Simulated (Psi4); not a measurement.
**InNH2Cl (SMILES [NH2][In][Cl]) at UMOHLYP/3-21G**

What is the vertical doublet–quartet gap of InNH2Cl at UMOHLYP/3-21G? 

The calculation is run with Psi4 1.11.

2 further runs of the same task are left out: 2 set aside as unsound or not needed.

### 1 The molecule

The species is InNH2Cl (5 atoms), meant as a doublet with charge 0. As SMILES, `[NH2][In][Cl]`. The shape is that of a PBE0-D4/def2-TZVP optimisation. This is one conformer, not always the lowest.

Bond lengths: N1–In2 2.072 Å, In2–Cl3 2.369 Å, N1–H4 1.015 Å, N1–H5 1.017 Å. Angles: N1–In2–Cl3 113.1°, In2–N1–H4 113.0°, In2–N1–H5 110.3°, H4–N1–H5 107.4°.

### 2 Energy and forces at UMOHLYP/3-21G

Input file calc.dat:

```
memory 1600 mb

molecule {
  0 2
  N     -0.142600     0.808600    -0.493900
  In    -0.411600    -1.217800    -0.153300
  Cl     1.391500    -2.211500     1.018700
  H     -0.999700     1.283800    -0.756700
  H      0.212300     1.263200     0.343800
  symmetry c1
}

set {
  reference uks
  scf_type  pk
}

result, w = gradient("mohlyp/3-21G", return_wfn=True)
```

On the command line:

```console
psi4 -i calc.dat -o calc.out -n 1
```

calc.out:

```text
[...]
  Running in c1 symmetry.
[...]
  Nuclear repulsion =  322.390401142851715
[...]
  Multiplicity = 2
[...]
  Nalpha       = 38
  Nbeta        = 37
[...]
    Number of basis functions: 59
[...]
   @UKS iter   1: -6224.63856259342992   -3.43394e+00   1.62141e-02 DIIS/ADIIS
[...]
   @UKS iter  14: -6225.18372979107698   -9.09495e-13   2.71156e-09 DIIS
[...]
   @S^2 Observed:                7.524301179E-01
[...]
    Orbital Energies [Eh]
    ---------------------
    Alpha Occupied:
       1A   -978.172423     2A   -143.438525     3A   -133.475179
       4A   -133.474965     5A   -133.474784     6A    -99.649123
       7A    -27.160517     8A    -23.020614     9A    -23.018859
      10A    -23.016573    11A    -15.996136    12A    -15.995231
      13A    -15.994390    14A    -15.993799    15A    -15.993035
      16A    -13.854902    17A     -9.034021    18A     -6.865263
      19A     -6.858222    20A     -6.857743    21A     -4.077154
      22A     -2.741973    23A     -2.739025    24A     -2.733929
      25A     -0.787064    26A     -0.755330    27A     -0.739152
      28A     -0.735758    29A     -0.735080    30A     -0.720365
      31A     -0.677980    32A     -0.429571    33A     -0.360144
      34A     -0.293509    35A     -0.252470    36A     -0.248555
[...]
  @UKS Final Energy: -6225.18372979107698
   => Energetics <=
    Nuclear Repulsion Energy =            322.3904011428517151
    One-Electron Energy =               -9245.9352917565192911
    Two-Electron Energy =                2884.1552330399545099
    DFT Exchange-Correlation Energy =    -185.7940722173630093
    Empirical Dispersion Energy =           0.0000000000000000
    VV10 Nonlocal Energy =                  0.0000000000000000
    Total Energy =                      -6225.1837297910769848
[...]
 Multipole Moments:
 ------------------------------------------------------------------------------------
     Multipole            Electronic (a.u.)      Nuclear  (a.u.)        Total (a.u.)
 ------------------------------------------------------------------------------------
 L = 1.  Multiply by 2.5417464519 to convert [e a0] to [Debye]
 Dipole X            :         -5.7232892            4.4333976           -1.2898915
 Dipole Y            :         -4.4429814            5.4525214            1.0095400
 Dipole Z            :         -2.4426922            2.0965757           -0.3461164
 Magnitude           :                                                    1.6741528
[...]
  -Total Gradient:
     Atom            X                  Y                   Z
    ------   -----------------  -----------------  -----------------
       1       -0.006877785058     0.017593819040     0.006242313814
       2        0.023594576913    -0.000115700265     0.015716702224
       3       -0.023072792456     0.012442855411    -0.014618267714
       4        0.019366279646    -0.014413067790     0.011277362506
       5       -0.012855575620    -0.015419294048    -0.018503498225
[...]
```

It took 5.7 s on 1 thread of AMD EPYC 9R45 (Zen 5), shared host; peak memory 0.34 GiB.

### 3 The quartet, same level

Input file clh2inn.sdf:

```

     RDKit          3D

  5  4  0  0  0  0  0  0  0  0999 V2000
   -0.1426    0.8086   -0.4939 N   0  0  0  0  0  0  0  0  0  0  0  0
   -0.4116   -1.2178   -0.1533 In  0  0  0  0  0  2  0  0  0  0  0  0
    1.3915   -2.2115    1.0187 Cl  0  0  0  0  0  0  0  0  0  0  0  0
   -0.9997    1.2838   -0.7567 H   0  0  0  0  0  0  0  0  0  0  0  0
    0.2123    1.2632    0.3438 H   0  0  0  0  0  0  0  0  0  0  0  0
  2  1  1  0
  3  2  1  0
  4  1  1  0
  5  1  1  0
M  RAD  1   2   2
M  END
$$$$
```

Input file clh2inn_ase.py:

```python
import numpy as np
from ase.calculators.psi4 import Psi4
from ase.io import read

atoms = read('clh2inn.sdf')
calc = Psi4(atoms=atoms, method='mohlyp', basis='3-21G', memory='1600MB', num_threads=1, charge=0, multiplicity=4, label='calc', reference='uks')
calc.psi4.set_options({'scf_type': 'pk'})
atoms.calc = calc

forces = atoms.get_forces()
print(f'energy: {atoms.get_potential_energy():.6f} eV')
print('forces / eV A^-1')
print(np.round(forces, 5))
```

On the command line:

```console
python clh2inn_ase.py
```

calc.dat (excerpt; [...] marks lines left out):

```text
[...]
  Running in c1 symmetry.
[...]
  Nuclear repulsion =  322.390401142851715
[...]
  Multiplicity = 4
[...]
  Nalpha       = 39
  Nbeta        = 36
[...]
    Number of basis functions: 59
[...]
   @UKS iter   1: -6224.08490568241177   -2.88028e+00   1.87734e-02 DIIS/ADIIS
[...]
   @UKS iter  26: -6225.02981473075033    8.18545e-12   6.49423e-10 DIIS
[...]
   @S^2 Observed:                3.753077021E+00
[...]
  @UKS Final Energy: -6225.02981473075033
   => Energetics <=
    Nuclear Repulsion Energy =            322.3904011428517151
    One-Electron Energy =               -9245.4090779447797104
    Two-Electron Energy =                2883.7209996444071294
    DFT Exchange-Correlation Energy =    -185.7321375732288118
    Empirical Dispersion Energy =           0.0000000000000000
    VV10 Nonlocal Energy =                  0.0000000000000000
    Total Energy =                      -6225.0298147307503314
[...]
 Multipole Moments:
 ------------------------------------------------------------------------------------
     Multipole            Electronic (a.u.)      Nuclear  (a.u.)        Total (a.u.)
 ------------------------------------------------------------------------------------
 L = 1.  Multiply by 2.5417464519 to convert [e a0] to [Debye]
 Dipole X            :         -5.0238333            4.4333976           -0.5904357
 Dipole Y            :         -3.4694443            5.4525214            1.9830771
 Dipole Z            :         -2.4856695            2.0965757           -0.3890938
 Magnitude           :                                                    2.1053748
[...]
  -Total Gradient:
     Atom            X                  Y                   Z
    ------   -----------------  -----------------  -----------------
       1       -0.007097386564    -0.015785465028     0.000393523800
       2        0.039888435585     0.039186435650     0.020341607313
       3       -0.033715823393     0.016052549431    -0.021588678746
       4        0.018950880075    -0.018603747307     0.015924112375
       5       -0.017864755705    -0.020709137136    -0.014942887067
[...]
```

The script printed:

```text
energy: -169391.689302 eV
forces / eV A^-1
[[ 0.36496  0.81172 -0.02024]
 [-2.05115 -2.01505 -1.04601]
 [ 1.73374 -0.82546  1.11013]
 [-0.97449  0.95664 -0.81885]
 [ 0.91864  1.06491  0.76839]]
```

It took 7.8 s on 1 thread of AMD EPYC 9R45 (Zen 5), shared host; peak memory 0.35 GiB.

### 4 Summary of results

Level: UMOHLYP/3-21G.

| quantity | value |
| --- | --- |
| doublet: total energy | -6225.18373 Eh |
| doublet: dipole moment | 4.26 D |
| doublet: HOMO energy (highest over α and β) | -4.75 eV |
| doublet: LUMO energy (lowest over α and β) | -3.88 eV |
| doublet: ⟨S²⟩ | 0.752 |
| doublet: largest force on an atom | 1.543 eV/Å |
| quartet: total energy | -6225.02981 Eh |
| quartet: dipole moment | 5.35 D |
| quartet: HOMO energy (highest over α and β) | -2.14 eV |
| quartet: ⟨S²⟩ | 3.753 |
| quartet: largest force on an atom | 3.060 eV/Å |
| vertical energy of the quartet above the doublet | 4.188 eV |

**Reading.** At this shape the quartet lies 4.19 eV (97 kcal/mol) above the doublet. The largest force (doublet) is 1.54 eV/Å: the shape isn't a stationary point for this species at this level. Relativity is left out (doublet) although the molecule holds a heavy atom. Relativity is left out (quartet) although the molecule holds a heavy atom.
